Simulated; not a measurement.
# CaTi: one candidate structure, part 2 of 3

Aim: relax CaTi from this start, caesium chloride type (Pm-3m, No. 221), and see where it ends.

DFT r2SCAN, scalar-relativistic, plane waves, PAW.

### 5 Changed: pseudopotentials.kind paw, pseudopotentials.source jth

The input, input.yaml:

```yaml
crystal:
  lattice:
    - [3.7516859171, 0.0, 0.0]
    - [0.0, 3.7516859171, 0.0]
    - [0.0, 0.0, 3.7516859171]
  atoms:
    - { symbol: Ca, position: [0.0, 0.0, 0.0] }
    - { symbol: Ti, position: [0.5, 0.5, 0.5] }
basis:
  ecutwfc: 500
kpoints:
  mp_grid: { grid: [14, 14, 14] }
hamiltonian:
  xc: r2scan
  pseudopotentials: { kind: paw, source: jth }
scf:
  occupations: { method: gaussian, width: 0.1 }
output:
  forces: true
  eigenvalues: true
  stress: true
```

The run is started by

```
$ dft run input.yaml --threads 1 --pin off --max-ram 2560MiB --backend cpu --events-out ev --progress --plain --runs-dir out
```

The log of the run, shortened:

```text
Warning: basis.ecutwfc = 500 eV is below the records' recommended 1230 eV, and the density's cutoff is lower with it unless basis.ecutrho_ratio is high enough to keep the records' density cutoff: compare with a run at a higher cutoff
Warning: <dir> the checks of this Ca dataset prove no rule for summing its radial tables, as where they were carried onto another mesh than they were made on, and Gregory's rule is taken, under which a leading mesh point left out moves its sums only by what lay on the interval it spanned. [...]
Warning: <dir> the checks of this Ti dataset prove no rule for summing its radial tables, as where they were carried onto another mesh than they were made on, and Gregory's rule is taken, under which a leading mesh point left out moves its sums only by what lay on the interval it spanned. [...]
Warning: RAYON_NUM_THREADS=1 ignored (pool sized by the plan → 1); use --threads N
[...]
SCF iter   8: F=-4323.843115 eV  HF=-4323.843115 eV  |F-HF|=2.89e-8  |Δ(HF+E_count)|=   7.39e-7  Δρ=9.18e-6  dr2=4.27e-8  dr2_τ=2.83e-9  ethr=4.55e-10  ⟨swp⟩=4.4  Hψ=8954  notcnv=0
[...]
SCF converged after 8 iterations
Free energy (F): -4323.843115 eV
[...]
E sigma→0 (E₀):  -4323.835210 eV
Entropy (-TS):   -0.015810 eV (-7.905 meV/atom)
Fermi energy:    8.473781 eV
[...]
--- Forces (eV/Å), atoms counted from 1 ---
  atom   1  Ca    -0.00000000     0.00000000    -0.00000000
  atom   2  Ti     0.00000000     0.00000000     0.00000000
[...]
--- Stress (GPa, compression-positive) ---
        0.094341      -0.000000       0.000000
       -0.000000       0.094341       0.000000
        0.000000       0.000000       0.094341
  P = ⅓ Tr σ = 0.0943 GPa (0.943 kbar)
--- Band table (eV; the first three rows and the last of 120) ---
  k-point 0: bands = ["-51.3036", "-33.8336", "-26.4759", "-26.4759", "-26.4759", "-13.9365", "-13.9365", "-13.9365", "3.3162", "7.2331", "7.2331", "9.6498", "9.6498", "9.6498", "12.0239"]
[...]
```

It took 22 s on 1 thread of AMD EPYC 7R43 (Zen 3), shared host; peak memory 0.52 GiB.

| run | ending | energy change | pressure (GPa) | gap (eV) | force (eV/Å) | cycles | time |
| --- | --- | --- | --- | --- | --- | --- | --- |
| step 4 | converged | - | 0.0 | 0.00 | 0.00 | - | 53 s |
| variant | converged | not comparable | 0.1 | 0.00 | 0.00 | 8 | 22 s |

Total energies don't compare across a change of potentials; pressure, gap, moments and forces, where computed, barely move. The cutoff is far under what these potentials recommend, so these values carry a basis error that can be large.

### 6 Stability test: the unmoved cell on a coarse mesh

The input, input.yaml:

```yaml
crystal:
  lattice:
    - [0.0, -3.7516859171, 0.0]
    - [-7.5033718341, 0.0, 0.0]
    - [0.0, 0.0, -7.5033718341]
  atoms:
    - { symbol: Ca, position: [1.0, 0.5, 1.0] }
    - { symbol: Ca, position: [1.0, 0.5, 0.5] }
    - { symbol: Ca, position: [1.0, 0.0, 1.0] }
    - { symbol: Ca, position: [1.0, 1.0, 0.5] }
    - { symbol: Ti, position: [0.5, 0.75, 0.75] }
    - { symbol: Ti, position: [0.5, 0.75, 0.25] }
    - { symbol: Ti, position: [0.5, 0.25, 0.75] }
    - { symbol: Ti, position: [0.5, 0.25, 0.25] }
basis:
  ecutwfc: 500
kpoints:
  mp_grid: { grid: [6, 4, 4] }
hamiltonian:
  xc: r2scan
scf:
  occupations: { method: gaussian, width: 0.1 }
output:
  forces: true
  stress: true
  eigenvalues: true
```

The run is started by

```
$ dft run input.yaml --threads 1 --pin off --max-ram 2560MiB --backend cpu --events-out ev --progress --plain --runs-dir out
```

The log of the run, shortened:

```text
[...]
SCF converged after 9 iterations
Free energy (F): -17297.459767 eV
[...]
E sigma→0 (E₀):  -17297.428945 eV
Entropy (-TS):   -0.061643 eV (-7.705 meV/atom)
Fermi energy:    8.359246 eV
[...]
--- Forces (eV/Å), atoms counted from 1 ---
  atom   1  Ca    -0.00000000    -0.00000000     0.00000000
  atom   2  Ca    -0.00000000    -0.00000000    -0.00000000
  atom   3  Ca    -0.00000000    -0.00000000     0.00000000
[...]
  atom   5  Ti     0.00000000     0.00000000     0.00000000
  atom   6  Ti     0.00000000     0.00000000     0.00000000
  atom   7  Ti     0.00000000     0.00000000     0.00000000
  atom   8  Ti     0.00000000     0.00000000     0.00000000
[...]
--- Stress (GPa, compression-positive) ---
       -0.067279      -0.000000       0.000000
       -0.000000       0.333220      -0.000000
        0.000000       0.000000      -0.067279
  P = ⅓ Tr σ = 0.0662 GPa (0.662 kbar)
--- Band table (eV; the first three rows and the last of 24) ---
[...]
```

Wall time 51 s (1 thread of AMD EPYC 7R43 (Zen 3), shared host); peak memory 1.1 GiB.

The cell is 4 times the relaxed one, so that distortions of longer period can show.

(Part 2 of 3 ends here.)
